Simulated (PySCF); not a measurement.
# CH2BrF (bromofluoromethane) at wB97X/cc-pVDZ

What is the vertical ionisation energy of CH2BrF (bromofluoromethane) at wB97X/cc-pVDZ? 

The results are computed with PySCF 2.14.0.

2 further runs of the same task are left out: 2 set aside as unsound or not needed. Runs told in other sessions of the task aren't counted.

**1. The structure to begin with**

The species is CH2BrF (5 atoms), meant as a singlet with charge 0. SMILES: `FCBr`. The shape is that of a PBE0-D4/def2-TZVP optimisation.

Bond lengths: F1–C2 1.352 Å, C2–Br3 1.935 Å, C2–H4 1.088 Å, C2–H5 1.088 Å. Angles: F1–C2–Br3 110.7°, F1–C2–H4 109.8°, F1–C2–H5 109.8°, Br3–C2–H4 106.9°, Br3–C2–H5 106.9°, H4–C2–H5 112.8°.

**2. The energy at wB97X/cc-pVDZ**

Contents of calc.py:

```python
from pyscf import gto, dft

molecule = gto.M(
    atom=[
    ('F', (0.686900, 1.170700, 0.163000)),
    ('C', (0.150000, -0.066700, 0.076600)),
    ('Br', (-1.544900, -0.012500, -0.855200)),
    ('H', (0.807700, -0.713600, -0.500400)),
    ('H', (-0.049700, -0.451500, 1.074600)),
],
    basis='cc-pvdz',
    max_memory=1860,
    verbose=3,
    charge=0,
)

mf = dft.RKS(molecule)
mf.xc = 'wb97x'
mf.conv_tol = 1e-10
mf.grids.level = 5
mf.kernel()
if not mf.converged:
    mf = mf.newton().run(mf.mo_coeff, mf.mo_occ)

e_final = mf.e_tot
print('E = %.10f Eh' % e_final)
```

Command:

```console
$ OMP_NUM_THREADS=1 python calc.py
```

Log:

```text
<dir> SyntaxWarning: invalid escape sequence '\W'
  S = {(paw_set(r)[0], bool(re.search(r"spin_orbit\W+true|paw_fr", str((r.get("files") or {}).get("input") or "")) or re.search("(?i)spin.orbit\W+(value\W+)?(true|yes)|value\W+spin-orbit", json.dumps(r.get("inputs"), default=str)))) for r in records}
converged SCF energy = -2713.26517273723
E = -2713.2651727372 Eh
```

Run time: 25 s. Hardware: 1 thread of Arm Neoverse V1, shared host; peak memory 0.33 GiB.

**3. The doublet cation**

Contents of mol.xyz:

```xyz
5

F      0.686900     1.170700     0.163000
C      0.150000    -0.066700     0.076600
Br    -1.544900    -0.012500    -0.855200
H      0.807700    -0.713600    -0.500400
H     -0.049700    -0.451500     1.074600
```

Contents of input.py:

```python
from pyscf import gto, dft

mol = gto.M(
    atom='mol.xyz',
    max_memory=1860,
    charge=1,
    spin=1,
    basis='cc-pvdz',
    verbose=3,
)

calc0 = dft.UKS(mol)
calc0.xc = 'wb97x'
calc0.conv_tol = 1e-10
calc0.grids.level = 5
calc0.kernel()
if not calc0.converged:
    calc0 = calc0.newton().run(calc0.mo_coeff, calc0.mo_occ)

e_tot = calc0.e_tot
print('E(%s) = %.9f' % ('WB97X', e_tot))
```

Command:

```console
$ OMP_NUM_THREADS=1 python input.py
```

Log:

```text
<dir> SyntaxWarning: invalid escape sequence '\W'
  S = {(paw_set(r)[0], bool(re.search(r"spin_orbit\W+true|paw_fr", str((r.get("files") or {}).get("input") or "")) or re.search("(?i)spin.orbit\W+(value\W+)?(true|yes)|value\W+spin-orbit", json.dumps(r.get("inputs"), default=str)))) for r in records}

WARN: HOMO -0.34580778338658 >= LUMO -0.345807783386579

converged SCF energy = -2712.86363772805  <S^2> = 0.75282581  2S+1 = 2.0028238
E(WB97X) = -2712.863637728
```

It took 40 s on 1 thread of Arm Neoverse V1, shared host; peak memory 0.35 GiB.

**4. Results**

At wB97X/cc-pVDZ:

| quantity | value |
| --- | --- |
| singlet CH2BrF: total energy | -2713.26517 Eh |
| singlet CH2BrF: dipole moment | 1.80 D |
| singlet CH2BrF: HOMO energy | -10.52 eV |
| singlet CH2BrF: LUMO energy | 2.43 eV |
| singlet CH2BrF: HOMO–LUMO gap | 12.95 eV |
| doublet cation: total energy | -2712.86364 Eh |
| doublet cation: HOMO energy (highest over α and β) | -18.92 eV |
| doublet cation: LUMO energy (lowest over α and β) | -11.42 eV |
| doublet cation: ⟨S²⟩ | 0.753 |
| vertical ionisation energy (to the doublet cation) | 10.926 eV |

**Reading.** Removing an electron at fixed nuclei costs 10.93 eV (252 kcal/mol). The negative HOMO energy of the first species, 10.52 eV, lies 0.40 eV below that difference. Mulliken charges (singlet CH2BrF) run from -0.19 on F1 to +0.14 on C2; they depend strongly on the basis. Mulliken charges (doublet cation) run from -0.11 on F1 to +0.62 on Br3; they depend strongly on the basis.
